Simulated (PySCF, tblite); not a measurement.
# C₅H₁₂BNO: geometry, infrared bands and NMR shifts

What infrared bands and NMR shifts should C₅H₁₂BNO (`C=CC[N@H+]1[BH2-]COC1`) show?

The runs use tblite 0.8.0 and PySCF 2.14.0, with density-fitted response routines of our own; the level of theory stands in each step. All values are computed, except where a source is named. Atoms are numbered from 0 throughout.

**1. The molecule as given**

20 atoms, charge 0, multiplicity 1; geometry from: force field or distance geometry start.

Bonds of the start (Å): C0–C1 1.34, C1–C2 1.50, C2–N3 1.50, N3–B4 1.53, B4–C5 1.58, C5–O6 1.41, O6–C7 1.42, C7–N3 1.47, C0–H8 1.08, C0–H9 1.08, C1–H10 1.09, C2–H11 1.11, C2–H12 1.13, N3–H13 1.04, B4–H14 1.18, B4–H15 1.19, C5–H16 1.10, C5–H17 1.11, C7–H18 1.11, C7–H19 1.12.

**2. Optimising the geometry with GFN2-xTB**

Job settings and geometry (Å):

```
{"job": {"kind": "relax", "xc": "GFN2-xTB", "basis": "xTB"}, "charge": 0, "multiplicity": 1}
C      2.967400     0.218700    -0.285200
C      2.098100     0.074800     0.720500
C      0.849500    -0.745800     0.592600
N     -0.136000    -0.075900    -0.315200
B     -1.407300    -0.913700    -0.493800
C     -2.567600     0.158800    -0.369800
O     -1.952400     1.420400    -0.233700
C     -0.635600     1.191600     0.240200
H      3.869400     0.800300    -0.147000
H      2.763000    -0.235800    -1.246300
H      2.330800     0.521400     1.688200
H      1.107500    -1.749100     0.190500
H      0.398600    -0.896000     1.612600
H      0.299600     0.085400    -1.249400
H     -1.534200    -1.746900     0.338700
H     -1.422800    -1.414400    -1.571800
H     -3.199500     0.157500    -1.272400
H     -3.191400    -0.058100     0.525000
H      0.009400     2.030100    -0.084100
H     -0.651800     1.187400     1.357400
```

Run with:

```bash
OMP_NUM_THREADS=1 python probes_run.py task.json out
```

This one command runs all jobs of the session in turn.

What it wrote:

```text
step      E/eV     max force
  0    -680.25138    2.326
  1    -680.44320    1.068
  2    -680.53336    0.838
  3    -680.59033    0.583
  4    -680.63088    0.336
  5    -680.64862    0.253
  6    -680.66252    0.275
  7    -680.67200    0.231
  8    -680.67870    0.152
  9    -680.68308    0.156
 10    -680.68618    0.161
 11    -680.68895    0.157
 12    -680.69204    0.140
 13    -680.69585    0.136
 14    -680.70020    0.162
 15    -680.70471    0.160
 16    -680.70958    0.160
 17    -680.71494    0.157
 18    -680.72004    0.179
 19    -680.72373    0.135
 20    -680.72571    0.072
 21    -680.72675    0.074
 22    -680.72743    0.057
 23    -680.72790    0.040
 24    -680.72824    0.040
 25    -680.72859    0.043
 26    -680.72899    0.050
 27    -680.72940    0.048
 28    -680.72984    0.044
 29    -680.73032    0.052
 30    -680.73087    0.058
 31    -680.73145    0.064
 32    -680.73203    0.056
 33    -680.73267    0.058
 34    -680.73349    0.070
 35    -680.73449    0.072
 36    -680.73548    0.064
 37    -680.73631    0.060
 38    -680.73704    0.073
 39    -680.73782    0.072
 40    -680.73865    0.073
 41    -680.73938    0.064
 42    -680.74007    0.062
 43    -680.74085    0.065
 44    -680.74179    0.075
 45    -680.74278    0.070
 46    -680.74360    0.065
 47    -680.74427    0.060
 48    -680.74493    0.065
 49    -680.74559    0.058
 50    -680.74614    0.060
 51    -680.74655    0.047
 52    -680.74689    0.052
 53    -680.74723    0.054
 54    -680.74757    0.038
 55    -680.74781    0.032
 56    -680.74810    0.041
 57    -680.74851    0.052
 58    -680.74904    0.062
 59    -680.74957    0.056
 60    -680.75000    0.052
 61    -680.75043    0.067
 62    -680.75095    0.055
 63    -680.75162    0.062
 64    -680.75219    0.064
 65    -680.75269    0.060
 66    -680.75316    0.064
 67    -680.75359    0.051
 68    -680.75388    0.035
 69    -680.75405    0.032
 70    -680.75416    0.027
 71    -680.75429    0.026
 72    -680.75443    0.029
 73    -680.75453    0.027
 74    -680.75459    0.016
 75    -680.75464    0.018
 76    -680.75471    0.028
 77    -680.75479    0.029
 78    -680.75487    0.024
 79    -680.75494    0.017
 80    -680.75499    0.018
 81    -680.75504    0.017
 82    -680.75509    0.018
 83    -680.75513    0.016
 84    -680.75518    0.017
 85    -680.75524    0.018
 86    -680.75530    0.016
 87    -680.75538    0.015
 88    -680.75544    0.015
 89    -680.75549    0.016
 90    -680.75553    0.017
 91    -680.75559    0.016
 92    -680.75566    0.018
 93    -680.75575    0.023
 94    -680.75585    0.027
 95    -680.75599    0.030
 96    -680.75624    0.037
 97    -680.75661    0.046
 98    -680.75711    0.049
 99    -680.75771    0.055
100    -680.75836    0.050
101    -680.75899    0.056
102    -680.75953    0.059
103    -680.75891    0.201
104    -680.76025    0.053
105    -680.76052    0.037
106    -680.76078    0.040
107    -680.76104    0.043
108    -680.76119    0.031
109    -680.76146    0.043
110    -680.76163    0.036
111    -680.76169    0.016
112    -680.76172    0.024
113    -680.76177    0.032
114    -680.76183    0.025
115    -680.76189    0.014
116    -680.76193    0.012
117    -680.76196    0.019
118    -680.76199    0.021
119    -680.76203    0.012
120    -680.76206    0.011
121    -680.76208    0.016
122    -680.76209    0.012
123    -680.76211    0.010
124    -680.76215    0.011
125    -680.76217    0.012
126    -680.76221    0.013
127    -680.76225    0.013
128    -680.76231    0.016
129    -680.76237    0.020
130    -680.76243    0.020
131    -680.76251    0.021
132    -680.76261    0.020
133    -680.76276    0.030
134    -680.76296    0.034
135    -680.76315    0.039
136    -680.76333    0.028
137    -680.76347    0.024
138    -680.76355    0.020
139    -680.76371    0.028
140    -680.76384    0.032
141    -680.76395    0.024
142    -680.76401    0.014
143    -680.76405    0.013
144    -680.76406    0.009
```

Relaxation path: (not every step is listed)

```tsv
step	energy from step 0 (eV)	largest force (eV/Å)
0	0.0000	2.3257
1	-0.1918	1.0682
2	-0.2820	0.8378
3	-0.3389	0.5833
4	-0.3795	0.3357
5	-0.3972	0.2526
6	-0.4111	0.2753
7	-0.4206	0.2314
8	-0.4273	0.1523
21	-0.4754	0.0742
34	-0.4821	0.0699
47	-0.4929	0.0602
60	-0.4986	0.0524
73	-0.5032	0.0274
86	-0.5039	0.0164
99	-0.5063	0.0546
112	-0.5103	0.0242
125	-0.5108	0.0124
138	-0.5122	0.0204
139	-0.5123	0.0277
140	-0.5125	0.0318
141	-0.5126	0.0243
142	-0.5126	0.0136
143	-0.5127	0.0132
144	-0.5127	0.0087
```

Distances of close pairs at the start and the end, largest changes first:

```tsv
bond	before (Å)	after (Å)	change (Å)
N3–B4	1.533	1.649	+0.116
B4–C5	1.585	1.642	+0.058
O6–C7	1.418	1.372	-0.046
C5–O6	1.410	1.453	+0.042
C2–N3	1.498	1.463	-0.035
C2–H12	1.125	1.094	-0.031
N3–H13	1.043	1.018	-0.025
C2–H11	1.111	1.092	-0.019
```

The end geometry stands in the next job.

**3. Harmonic vibrations with GFN2-xTB**

Job settings and geometry (Å):

```
{"job": {"kind": "ir", "xc": "GFN2-xTB", "basis": "xTB"}, "charge": 0, "multiplicity": 1}
C      3.254559     0.018883    -0.223560
C      2.152847     0.237353     0.469591
C      0.948885    -0.656657     0.418439
N     -0.197780    -0.023872    -0.233934
B     -1.514870    -0.990114    -0.458236
C     -2.663104     0.183700    -0.420665
O     -1.955906     1.430868    -0.186939
C     -0.788278     1.132033     0.467978
H      4.103653     0.678073    -0.169419
H      3.355733    -0.838683    -0.868859
H      2.072506     1.101398     1.115560
H      1.178818    -1.570835    -0.133559
H      0.637558    -0.934878     1.429666
H      0.070607     0.283978    -1.166530
H     -1.560394    -1.731933     0.470906
H     -1.381535    -1.535088    -1.505613
H     -3.213612     0.332698    -1.349734
H     -3.399406     0.057289     0.381285
H     -0.143707     2.018958     0.447981
H     -0.961722     0.817509     1.512606
```

What it wrote:

```text
mode    cm-1     km/mol
  1      41.1      0.32
  2      63.1      0.83
  3     101.2      8.50
  4     188.2      7.22
  5     235.1     10.45
  6     325.3      3.33
  7     361.8      1.11
  8     427.9      0.30
  9     507.6      0.99
 10     599.7     17.54
 11     643.2     22.80
 12     709.5      3.69
 13     736.4     20.15
 14     846.6     13.33
 15     878.4     18.37
 16     896.4     15.92
 17     911.5      7.62
 18     947.4     28.96
 19     957.2     10.03
 20     989.4     13.88
 21    1005.6      6.90
 22    1026.1     11.65
 23    1035.9     43.73
 24    1074.9     67.15
 25    1090.3     64.47
 26    1124.3     90.69
 27    1134.7     97.11
 28    1150.1      1.14
 29    1166.1      8.69
 30    1214.3     18.84
 31    1243.5     57.16
 32    1248.8     30.87
 33    1273.8      1.64
 34    1278.3     13.80
 35    1307.2      3.06
 36    1320.2      2.94
 37    1356.1     52.40
 38    1408.6      0.10
 39    1462.2      5.52
 40    1470.0      2.78
 41    1500.2      2.27
 42    1713.6      3.84
 43    2470.2    223.79
 44    2486.7    191.56
 45    2822.8     60.52
 46    2907.4     92.79
 47    2926.1     55.16
 48    2963.6     15.40
 49    2986.5     13.84
 50    2988.2     60.43
 51    3065.5     29.46
 52    3101.4     17.06
 53    3133.5     33.59
 54    3330.7      2.02
```

The strongest bands and the atoms that carry them (share of the mass-weighted mode):

```tsv
cm⁻¹	km/mol	atoms
1075	67.2	H14 40 %, H15 24 %, B4 15 %
1090	64.5	C7 22 %, O6 22 %, H13 16 %
1124	90.7	H13 23 %, C7 22 %, O6 16 %
1135	97.1	N3 41 %, C2 23 %
2470	223.8	H14 82 %
2487	191.6	H15 84 %, H14 11 %
2823	60.5	H19 92 %
2907	92.8	H17 91 %
```

**4. NMR shieldings: PBE0/pcSseg-1**

Same as in step 3 but for these lines:

```diff
@@ -1,2 +1,2 @@
-{"job": {"kind": "ir", "xc": "GFN2-xTB", "basis": "xTB"}, "charge": 0, "multiplicity": 1}
+{"job": {"kind": "nmr", "xc": "PBE0", "basis": "pcSseg-1"}, "charge": 0, "multiplicity": 1}
 C      3.254559     0.018883    -0.223560
```

With the program's defaults for keys left out, this is: GIAO PBE0/pcSseg-1 NMR shielding, non-relativistic, gas phase.

What it wrote:

```text
coarse grid: 16104 points
cycle   1  E = -351.9300891748  dE =  1.041e+00  |g| = 6.434e-01  |ddm| = 3.804e+00
cycle   2  E = -351.8702308722  dE =  5.986e-02  |g| = 8.886e-01  |ddm| = 1.387e+00
cycle   3  E = -352.0220316824  dE = -1.518e-01  |g| = 1.299e-01  |ddm| = 8.513e-01
cycle   4  E = -352.0255249615  dE = -3.493e-03  |g| = 3.586e-02  |ddm| = 1.381e-01
cycle   5  E = -352.0258208666  dE = -2.959e-04  |g| = 1.247e-02  |ddm| = 3.895e-02
cycle   6  E = -352.0258532414  dE = -3.237e-05  |g| = 4.912e-03  |ddm| = 1.223e-02
cycle   7  E = -352.0258589313  dE = -5.690e-06  |g| = 8.344e-04  |ddm| = 3.836e-03
final grid: 153912 points
cycle   8  E = -352.0815850187  dE = -5.280e-05  |g| = 1.264e-02  |ddm| = 3.320e-02
cycle   9  E = -352.0815574680  dE =  2.755e-05  |g| = 1.784e-02  |ddm| = 2.059e-02
cycle  10  E = -352.0816176879  dE = -6.022e-05  |g| = 1.930e-03  |ddm| = 1.236e-02
cycle  11  E = -352.0816184825  dE = -7.946e-07  |g| = 2.188e-04  |ddm| = 1.687e-03
cycle  12  E = -352.0816184894  dE = -6.976e-09  |g| = 1.268e-04  |ddm| = 2.489e-04
cycle  13  E = -352.0816184932  dE = -3.712e-09  |g| = 3.791e-05  |ddm| = 1.237e-04
cycle  14  E = -352.0816184935  dE = -3.397e-10  |g| = 9.609e-06  |ddm| = 3.641e-05
converged SCF energy = -352.0816184935

GIAO shielding tensors (ppm)
atom      isotropic    diamagn.    paramagn.     s11        s22        s33       span
  0 C       57.192     252.891    -195.699    -56.975     69.708    158.845    215.820
  1 C       45.090     257.968    -212.878    -78.801     51.776    162.294    241.095
  2 C      132.596     245.638    -113.043    110.812    132.140    154.836     44.025
  3 N      174.388     324.490    -150.101    146.690    173.912    202.563     55.873
  4 B      117.120     188.095     -70.974     97.462    110.207    143.693     46.231
  5 C      119.755     250.074    -130.320     72.166     98.456    188.642    116.476
  6 O      272.297     396.635    -124.338    200.215    276.016    340.661    140.446
  7 C      100.830     245.684    -144.854     66.237    102.046    134.207     67.970
  8 H       26.033      27.907      -1.873     23.191     25.094     29.814      6.623
  9 H       25.942      30.705      -4.763     22.179     25.421     30.227      8.047
 10 H       25.466      31.668      -6.203     22.696     24.139     29.561      6.865
 11 H       28.032      32.018      -3.986     22.734     28.040     33.322     10.588
 12 H       28.456      31.182      -2.726     24.715     28.168     32.484      7.769
 13 H       28.951      36.010      -7.059     23.428     26.897     36.527     13.099
 14 H       29.752      31.307      -1.555     26.299     29.518     33.437      7.137
 15 H       29.337      31.327      -1.990     26.351     28.303     33.357      7.006
 16 H       27.845      30.275      -2.431     24.048     25.944     33.542      9.494
 17 H       27.921      29.844      -1.923     23.906     26.323     33.535      9.629
 18 H       26.794      30.899      -4.106     21.378     27.609     31.394     10.016
 19 H       27.789      31.363      -3.575     23.064     27.780     32.521      9.457
```

It took 56 s on 1 thread of Arm Neoverse N1, shared host; peak memory 0.86 GiB.

The references, computed at this level on geometries of the same kind, shield at (ppm): ¹H TMS 31.72, ¹³C TMS 186.9, ¹⁵N NH3 267.7, ¹⁷O H2O 336.1, ¹¹B BF3·OEt2 100.1. Their shielding less the atom's gives the shift. The references are single molecules in the gas phase, so shifts against H2O, NH3 or PH3 are not on the usual liquid scales.

```tsv
atoms	environment	σ (ppm)	δ (ppm)	δ scaled to CDCl3
C1	alkene CH	45.1	141.8	136.5
C0	terminal =CH2 carbon	57.2	129.7	124.7
C7	sp3 CH2 bonded to N and O	100.8	86.1	82.1
C5	sp3 CH2 bonded to B and O	119.8	67.2	63.6
C2	allylic sp3 CH2 bonded to N	132.6	54.3	51.1
H10	hydrogen on an alkene CH	25.47	6.25	6.00
H9	hydrogen on a terminal =CH2 carbon	25.94	5.77	5.55
H8	hydrogen on a terminal =CH2 carbon	26.03	5.68	5.46
H18	hydrogen on an sp3 CH2 bonded to N and O	26.79	4.92	4.75
H19	hydrogen on an sp3 CH2 bonded to N and O	27.79	3.93	3.81
H16	hydrogen on an sp3 CH2 bonded to B and O	27.84	3.87	3.76
H17	hydrogen on an sp3 CH2 bonded to B and O	27.92	3.80	3.68
H11	hydrogen on an allylic sp3 CH2 bonded to N	28.03	3.68	3.58
H12	hydrogen on an allylic sp3 CH2 bonded to N	28.46	3.26	3.18
H13	hydrogen on a donor nitrogen of a Lewis adduct	28.95	2.77	–
H15	hydrogen on a boron bonded to C, N, in a 5-membered ring	29.34	2.38	–
H14	hydrogen on a boron bonded to C, N, in a 5-membered ring	29.75	1.97	–
N3	donor nitrogen of a Lewis adduct	174.4	93.3	–
B4	boron bonded to C, N, 2 H, in a 5-membered ring	117.1	-17.1	–
O6	ether oxygen	272.3	63.8	–
```

The scaled column applies a straight-line fit of computed shieldings to shifts measured in CDCl3 (root-mean-square error 0.16 ppm for H, 1.9 ppm for C).

Charges from the same density, by scheme (e):

```tsv
atoms	Mulliken	IAO	Hirshfeld	ESP fit
C0	-0.13	-0.30	-0.08	-0.46
C1	-0.28	-0.16	-0.04	-0.06
C2	0.02	-0.16	0.00	-0.22
N3	-0.54	-0.17	-0.01	-0.14
B4	0.03	-0.24	-0.05	0.01
C5	-0.14	-0.19	-0.08	0.07
O6	-0.51	-0.39	-0.16	-0.43
C7	0.27	0.05	0.06	0.12
```

Mayer bond orders: C0–C1 1.99, C1–C2 1.02, C2–N3 0.90, N3–B4 0.58, B4–C5 0.92, C5–O6 0.83, O6–C7 1.03, C7–N3 0.87.

Ring of atoms N3, B4, C5, O6, C7: NICS(0) -7.1, NICS(1) -3.4, NICS(1)zz -4.3 ppm.

**5. What came out**

| quantity | value |
| --- | --- |
| strongest single infrared mode (GFN2-xTB) | 2470 cm⁻¹, 224 km/mol |
| zero-point energy (GFN2-xTB) | 106.0 kcal/mol |
| ¹³C shifts against TMS (PBE0/pcSseg-1) | 141.8, 129.7, 86.1, 67.2, 54.3 ppm |
| ¹H shifts against TMS (PBE0/pcSseg-1) | 6.25, 5.77, 5.68, 4.92, 3.93, 3.87, 3.80, 3.68, 3.26, 2.77, 2.38, 1.97 ppm |
| ¹⁵N shifts against NH3 (PBE0/pcSseg-1) | 93.3 ppm |
| ¹¹B shifts against BF3·OEt2 (PBE0/pcSseg-1) | -17.1 ppm |
| ¹⁷O shifts against H2O (PBE0/pcSseg-1) | 63.8 ppm |

**Reading.** The optimisation took 144 steps and gained 0.513 eV; among the bonded pairs, N3–B4 changed most, from 1.533 to 1.649 Å. All 54 modes are real, so the xTB geometry is a minimum. The strongest single mode, at 2470 cm⁻¹, moves mainly H14. Unscaled tight-binding wavenumbers are off by several per cent, some by more. Its intensities can rank the bands wrongly. C1 (alkene CH) lies farthest downfield among carbon, at 141.8 ppm; the olefinic region. The most deshielded hydrogen is H10 (hydrogen on an alkene CH), at 6.25 ppm: a vinylic proton, deshielded by the sp2 carbon and the C=C anisotropy. At PBE0/pcSseg-1: The largest span, 241 ppm, is at C1, where the paramagnetic term is -213 ppm.
